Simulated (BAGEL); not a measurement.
# C4F6 (hexafluoro-2-butyne): a chain of runs

We compute a series of 8 runs (RI-MP2/6-31G*) of C4F6. 

Program for the calculation: BAGEL 1.2.2.

**1. Starting point**

C4F6: 10 atoms, total charge 0, spin state singlet. As SMILES, `FC(F)(F)C#CC(F)(F)F`. One bond was lengthened or shortened from a relaxed shape.

Bond lengths: F1–C2 1.332 Å, C2–F3 1.332 Å, C2–F4 1.332 Å, C2–C5 1.467 Å, C5–C6 1.194 Å, C6–C7 1.467 Å, C7–F8 1.332 Å, C7–F9 1.332 Å, C7–F10 1.132 Å. Some angles: F1–C2–F3 108.1°, F1–C2–F4 108.1°, F1–C2–C5 110.8°, F3–C2–F4 108.1°, F3–C2–C5 110.8°, F4–C2–C5 110.8°, C2–C5–C6 180.0°, C5–C6–C7 180.0°, C6–C7–F8 110.8°, C6–C7–F9 110.8°.

**2. The energy at RI-MP2/6-31G(d) (density fitting with svp-jkfit, spherical functions) (run 1)**

The input, input.json:

```json
{ "bagel" : [

{
  "title" : "molecule",
  "basis" : "6-31gs.json",
  "df_basis" : "svp-jkfit",
  "angstrom" : "true",
  "geometry" : [
    { "atom" : "F", "xyz" : [   -0.315955,   -2.455429,   -1.144513 ] },
    { "atom" : "C", "xyz" : [   -0.528745,   -1.194699,   -1.516853 ] },
    { "atom" : "F", "xyz" : [   -1.834645,   -1.039619,   -1.726493 ] },
    { "atom" : "F", "xyz" : [    0.102985,   -0.991649,   -2.671433 ] },
    { "atom" : "C", "xyz" : [   -0.051585,   -0.261009,   -0.490963 ] },
    { "atom" : "C", "xyz" : [    0.336675,    0.499531,    0.344157 ] },
    { "atom" : "C", "xyz" : [    0.812745,    1.434161,    1.369697 ] },
    { "atom" : "F", "xyz" : [    1.323545,    0.776161,    2.408677 ] },
    { "atom" : "F", "xyz" : [   -0.184375,    2.197671,    1.812677 ] },
    { "atom" : "F", "xyz" : [    1.617140,    2.112640,    0.952790 ] }
  ]
},
{ "title" : "hf", "charge" : 0 },
{ "title" : "mp2", "charge" : 0, "ncore" : 10 }

]}
```

The basis set 6-31G* is read from a file made from the Basis Set Exchange's data (not shown).

Launch:

```sh
BAGEL_NUM_THREADS=1 BAGEL input.json > input.out
```

Log:

```text
* using 1 threads per process

  ===============================================================
  ===============================================================

  *** Geometry ***

  { "atom" : "F", "xyz" : [     -0.597068,     -4.640088,     -2.162816 ] },
  { "atom" : "C", "xyz" : [     -0.999183,     -2.257654,     -2.866437 ] },
  { "atom" : "F", "xyz" : [     -3.466977,     -1.964595,     -3.262599 ] },
[... 6 lines of this table left out ...]
  { "atom" : "F", "xyz" : [      3.055952,      3.992311,      1.800512 ] },

  Number of auxiliary basis functions:      762

  Since a DF basis is specified, we compute 2- and 3-index integrals:
    o Being stored without compression. Storage requirement is 0.119 GB

  Number of basis functions:      140
  Number of electrons      :       78

    * METHOD: MOLECULE                             0.75

  *** RHF ***

  === Nuclear Repulsion ===
   550.8824168250

      * DIIS with orbital gradients will be used.

  === RHF iteration (6-31gs.json) ===
      0       -747.52326403          0.01973167           0.42
      1       -747.83822304          0.01221632           0.42
      2       -747.98848547          0.00109603           0.44
[... 11 lines of this table left out ...]
     14       -747.99095315          0.00000001           0.42
    * SCF iteration converged.

    * Permanent dipole moment:
           (   -0.274145,    -0.253551,     0.086840) a.u.

    * METHOD: HF                                   6.82

  *** RHF ***

  === Nuclear Repulsion ===
   550.8824168250

      * DIIS with orbital gradients will be used.

  === RHF iteration (6-31gs.json) ===
      0       -747.99095315          0.00000000           0.41
    * SCF iteration converged.

    * Permanent dipole moment:
           (   -0.274145,    -0.253551,     0.086840) a.u.

  === DF-MP2 calculation ===

    * freezing 10 orbitals
    * 3-index integral transformation done
    * assembly done

      MP2 correlation energy:   -1.4854319540      0.50

      MP2 total energy:       -749.4763851031

    * METHOD: MP2                                  1.35

  ===============================================================
```

Run time: 9.3 s. Hardware: 1 thread of Arm Neoverse V2, shared host; peak memory 0.36 GiB.

**3. Bond 10-7 at 1.332 A: the energy at RI-MP2/6-31G(d) (density fitting with svp-jkfit, spherical functions) (run 2)**

The input, input.json:

```json
{ "bagel" : [

{
  "title" : "molecule",
  "basis" : "6-31gs.json",
  "df_basis" : "svp-jkfit",
  "angstrom" : true,
  "geometry" : [
    { "atom" : "F", "xyz" : [   -0.457945,   -2.575193,   -1.070922 ] },
    { "atom" : "C", "xyz" : [   -0.670735,   -1.314463,   -1.443262 ] },
    { "atom" : "F", "xyz" : [   -1.976635,   -1.159383,   -1.652902 ] },
    { "atom" : "F", "xyz" : [   -0.039005,   -1.111413,   -2.597842 ] },
    { "atom" : "C", "xyz" : [   -0.193575,   -0.380773,   -0.417372 ] },
    { "atom" : "C", "xyz" : [    0.194685,    0.379767,    0.417748 ] },
    { "atom" : "C", "xyz" : [    0.670755,    1.314397,    1.443288 ] },
    { "atom" : "F", "xyz" : [    1.181555,    0.656397,    2.482268 ] },
    { "atom" : "F", "xyz" : [   -0.326365,    2.077907,    1.886268 ] },
    { "atom" : "F", "xyz" : [    1.617140,    2.112640,    0.952790 ] }
  ]
},
{
  "title" : "hf"
},
{
  "title" : "mp2",
  "ncore" : 10
}

]}
```

The basis set 6-31G* is read from a file made from the Basis Set Exchange's data (not shown).

Launch:

```sh
BAGEL_NUM_THREADS=1 BAGEL input.json > input.out
```

Log:

```text
* using 1 threads per process

  ===============================================================
  ===============================================================

  *** Geometry ***

  { "atom" : "F", "xyz" : [     -0.865391,     -4.866409,     -2.023749 ] },
  { "atom" : "C", "xyz" : [     -1.267505,     -2.483975,     -2.727370 ] },
  { "atom" : "F", "xyz" : [     -3.735299,     -2.190916,     -3.123532 ] },
  { "atom" : "F", "xyz" : [     -0.073709,     -2.100266,     -4.909210 ] },
  { "atom" : "C", "xyz" : [     -0.365804,     -0.719557,     -0.788719 ] },
  { "atom" : "C", "xyz" : [      0.367901,      0.717656,      0.789429 ] },
  { "atom" : "C", "xyz" : [      1.267543,      2.483850,      2.727419 ] },
  { "atom" : "F", "xyz" : [      2.232815,      1.240411,      4.690807 ] },
  { "atom" : "F", "xyz" : [     -0.616740,      3.926675,      3.564530 ] },
  { "atom" : "F", "xyz" : [      3.055952,      3.992311,      1.800512 ] },

  Number of auxiliary basis functions:      762

  Since a DF basis is specified, we compute 2- and 3-index integrals:
    o Being stored without compression. Storage requirement is 0.119 GB

  Number of basis functions:      140
  Number of electrons      :       78

    * METHOD: MOLECULE                             0.74

  *** RHF ***

  === Nuclear Repulsion ===
   542.0664179630

      * DIIS with orbital gradients will be used.

  === RHF iteration (6-31gs.json) ===
      0       -747.53934621          0.02040033           0.43
      1       -747.86090480          0.01300570           0.41
      2       -748.03274302          0.00108653           0.42
      3       -748.03532954          0.00017945           0.41
      4       -748.03539805          0.00005825           0.41
      5       -748.03540763          0.00001163           0.39
      6       -748.03540801          0.00000285           0.44
      7       -748.03540803          0.00000075           0.42
      8       -748.03540803          0.00000020           0.39
      9       -748.03540803          0.00000009           0.42
     10       -748.03540803          0.00000002           0.43
     11       -748.03540803          0.00000001           0.42
     12       -748.03540803          0.00000000           0.44
    * SCF iteration converged.

    * Permanent dipole moment:
           (   -0.000338,     0.000346,    -0.000102) a.u.

    * METHOD: HF                                   6.07

  *** RHF ***

  === Nuclear Repulsion ===
   542.0664179630

      * DIIS with orbital gradients will be used.

  === RHF iteration (6-31gs.json) ===
      0       -748.03540803          0.00000000           0.42
    * SCF iteration converged.

    * Permanent dipole moment:
           (   -0.000338,     0.000347,    -0.000101) a.u.

  === DF-MP2 calculation ===

    * freezing 10 orbitals
    * 3-index integral transformation done
    * assembly done

      MP2 correlation energy:   -1.4989864503      0.52

      MP2 total energy:       -749.5343944848

    * METHOD: MP2                                  1.40

  ===============================================================
```

It took 8.4 s on 1 thread of Arm Neoverse V2, shared host; peak memory 0.36 GiB.

Runs 3 to 4 aren't shown in full; the table further down has their settings and results.

**4. Bond 10-7 at 2.131 A: a single-point energy at RI-MP2/6-31G(d) (density fitting with svp-jkfit, spherical functions) (run 5)**

The input, job.json:

```json
{ "bagel": [

{
  "title": "molecule",
  "basis": "6-31gs.json",
  "df_basis": "svp-jkfit",
  "angstrom": "true",
  "geometry": [
    { "atom": "F", "xyz": [      -1.025762,      -3.054127,      -0.776631 ] },
    { "atom": "C", "xyz": [      -1.238552,      -1.793397,      -1.148971 ] },
    { "atom": "F", "xyz": [      -2.544452,      -1.638317,      -1.358611 ] },
    { "atom": "F", "xyz": [      -0.606822,      -1.590347,      -2.303551 ] },
    { "atom": "C", "xyz": [      -0.761392,      -0.859707,      -0.123081 ] },
    { "atom": "C", "xyz": [      -0.373132,      -0.099167,       0.712039 ] },
    { "atom": "C", "xyz": [       0.102938,       0.835463,       1.737579 ] },
    { "atom": "F", "xyz": [       0.613738,       0.177463,       2.776559 ] },
    { "atom": "F", "xyz": [      -0.894182,       1.598973,       2.180559 ] },
    { "atom": "F", "xyz": [       1.617140,       2.112640,       0.952790 ] }
  ]
},

{ "title": "hf", "charge": 0 },

{ "title": "mp2", "charge": 0, "ncore": 10 }

]}
```

The basis set 6-31G* is read from a file made from the Basis Set Exchange's data (not shown).

Launch:

```sh
BAGEL_NUM_THREADS=1 BAGEL job.json > job.out
```

Log:

```text
* using 1 threads per process

  ===============================================================
  ===============================================================

  *** Geometry ***

  { "atom" : "F", "xyz" : [     -1.938409,     -5.771464,     -1.467620 ] },
  { "atom" : "C", "xyz" : [     -2.340524,     -3.389029,     -2.171241 ] },
  { "atom" : "F", "xyz" : [     -4.808317,     -3.095970,     -2.567403 ] },
[... 6 lines of this table left out ...]
  { "atom" : "F", "xyz" : [      3.055952,      3.992311,      1.800512 ] },

  Number of auxiliary basis functions:      762

  Since a DF basis is specified, we compute 2- and 3-index integrals:
    o Being stored without compression. Storage requirement is 0.119 GB

  Number of basis functions:      140
  Number of electrons      :       78

    * METHOD: MOLECULE                             0.76

  *** RHF ***

  === Nuclear Repulsion ===
   517.8498072087

      * DIIS with orbital gradients will be used.

  === RHF iteration (6-31gs.json) ===
      0       -747.19780858          0.02195915           0.39
      1       -747.32948324          0.02010264           0.39
      2       -747.83919582          0.00342520           0.40
[... 17 lines of this table left out ...]
     20       -747.85930396          0.00000001           0.39
    * SCF iteration converged.

    * Permanent dipole moment:
           (    1.052421,     0.997555,    -0.284240) a.u.

    * METHOD: HF                                   8.80

  *** RHF ***

  === Nuclear Repulsion ===
   517.8498072087

      * DIIS with orbital gradients will be used.

  === RHF iteration (6-31gs.json) ===
      0       -747.85930396          0.00000001           0.39
    * SCF iteration converged.

    * Permanent dipole moment:
           (    1.052422,     0.997555,    -0.284241) a.u.

  === DF-MP2 calculation ===

    * freezing 10 orbitals
    * 3-index integral transformation done
    * assembly done

      MP2 correlation energy:   -1.5438277971      0.48

      MP2 total energy:       -749.4031317580

    * METHOD: MP2                                  1.29

  ===============================================================
```

Run time: 11 s. Hardware: 1 thread of Arm Neoverse V2, shared host; peak memory 0.36 GiB.

Runs 6 to 7 aren't shown in full; the table further down has their settings and results.

**5. Bond 10-7 at 3.729 A: the energy at RI-MP2/6-31G(d) (density fitting with svp-jkfit, spherical functions) (run 8)**

The input, input.json:

```json
{ "bagel" : [

{
  "title" : "molecule",
  "basis" : "6-31gs.json",
  "df_basis" : "svp-jkfit",
  "angstrom" : true,
  "geometry" : [
    { "atom" : "F", "xyz" : [   -2.161396,   -4.011994,   -0.188048 ] },
    { "atom" : "C", "xyz" : [   -2.374186,   -2.751264,   -0.560388 ] },
    { "atom" : "F", "xyz" : [   -3.680086,   -2.596184,   -0.770028 ] },
    { "atom" : "F", "xyz" : [   -1.742456,   -2.548214,   -1.714968 ] },
    { "atom" : "C", "xyz" : [   -1.897026,   -1.817574,    0.465502 ] },
    { "atom" : "C", "xyz" : [   -1.508766,   -1.057034,    1.300622 ] },
    { "atom" : "C", "xyz" : [   -1.032696,   -0.122404,    2.326162 ] },
    { "atom" : "F", "xyz" : [   -0.521896,   -0.780404,    3.365142 ] },
    { "atom" : "F", "xyz" : [   -2.029816,    0.641106,    2.769142 ] },
    { "atom" : "F", "xyz" : [    1.617140,    2.112640,    0.952790 ] }
  ]
},
{ "title" : "hf" },
{ "title" : "mp2", "ncore" : 10 }

]}
```

The basis set 6-31G* is read from a file made from the Basis Set Exchange's data (not shown).

Launch:

```sh
BAGEL_NUM_THREADS=1 BAGEL input.json > input.out
```

Log:

```text
* using 1 threads per process

  ===============================================================
  ===============================================================

  *** Geometry ***

  { "atom" : "F", "xyz" : [     -4.084446,     -7.581570,     -0.355359 ] },
  { "atom" : "C", "xyz" : [     -4.486561,     -5.199135,     -1.058980 ] },
  { "atom" : "F", "xyz" : [     -6.954355,     -4.906077,     -1.455142 ] },
[... 6 lines of this table left out ...]
  { "atom" : "F", "xyz" : [      3.055952,      3.992311,      1.800512 ] },

  Number of auxiliary basis functions:      762

  Since a DF basis is specified, we compute 2- and 3-index integrals:
    o Being stored without compression. Storage requirement is 0.119 GB

  Number of basis functions:      140
  Number of electrons      :       78

    * METHOD: MOLECULE                             0.72

  *** RHF ***

  === Nuclear Repulsion ===
   492.1805838905

      * DIIS with orbital gradients will be used.

  === RHF iteration (6-31gs.json) ===
      0       -746.97163457          0.02222414           0.40
      1       -739.96597709          0.05396634           0.44
      2       -747.48890178          0.00931828           0.44
[... 33 lines of this table left out ...]
     36       -747.66781434          0.00000001           0.44
    * SCF iteration converged.

    * Permanent dipole moment:
           (    2.677871,     2.492064,    -0.831199) a.u.

    * METHOD: HF                                  16.27

  *** RHF ***

  === Nuclear Repulsion ===
   492.1805838905

      * DIIS with orbital gradients will be used.

  === RHF iteration (6-31gs.json) ===
      0       -747.66781434          0.00000001           0.38
    * SCF iteration converged.

    * Permanent dipole moment:
           (    2.677872,     2.492064,    -0.831199) a.u.

  === DF-MP2 calculation ===

    * freezing 10 orbitals
    * 3-index integral transformation done
    * assembly done

      MP2 correlation energy:   -1.6399020511      0.54

      MP2 total energy:       -749.3077163928

    * METHOD: MP2                                  1.34

  ===============================================================
```

It took 19 s on 1 thread of Arm Neoverse V2, shared host; peak memory 0.36 GiB.

**6. All runs side by side**

```csv
run,partner,energy (Eh),correlation energy (mEh),wall time
1,bond 10-7 at 1.132 A,-749.476385,-1485.4,9.3 s
2,bond 10-7 at 1.332 A,-749.534394,-1499.0,8.4 s
3,bond 10-7 at 1.531 A,-749.517219,-1511.9,9.9 s
4,bond 10-7 at 1.798 A,-749.465964,-1527.5,11 s
5,bond 10-7 at 2.131 A,-749.403132,-1543.8,11 s
6,bond 10-7 at 2.530 A,-749.347542,-1561.6,12 s
7,bond 10-7 at 3.063 A,-749.308569,-1590.8,14 s
8,bond 10-7 at 3.729 A,-749.307716,-1639.9,19 s
```

**7. Outcome**

| quantity | value |
| --- | --- |
| bond 10-7 at 3.729 A: total energy | -749.30772 Eh |
| bond 10-7 at 3.729 A: correlation energy (10 core orbitals frozen) | -1639.9 mEh |

In words: The lowest energy is that of run 2; the highest lies 6.168 eV above it. In runs 6, 7, 8 a closed-shell determinant meets a far-stretched bond, which it describes badly. All runs together took 95 s, the longest 19 s.
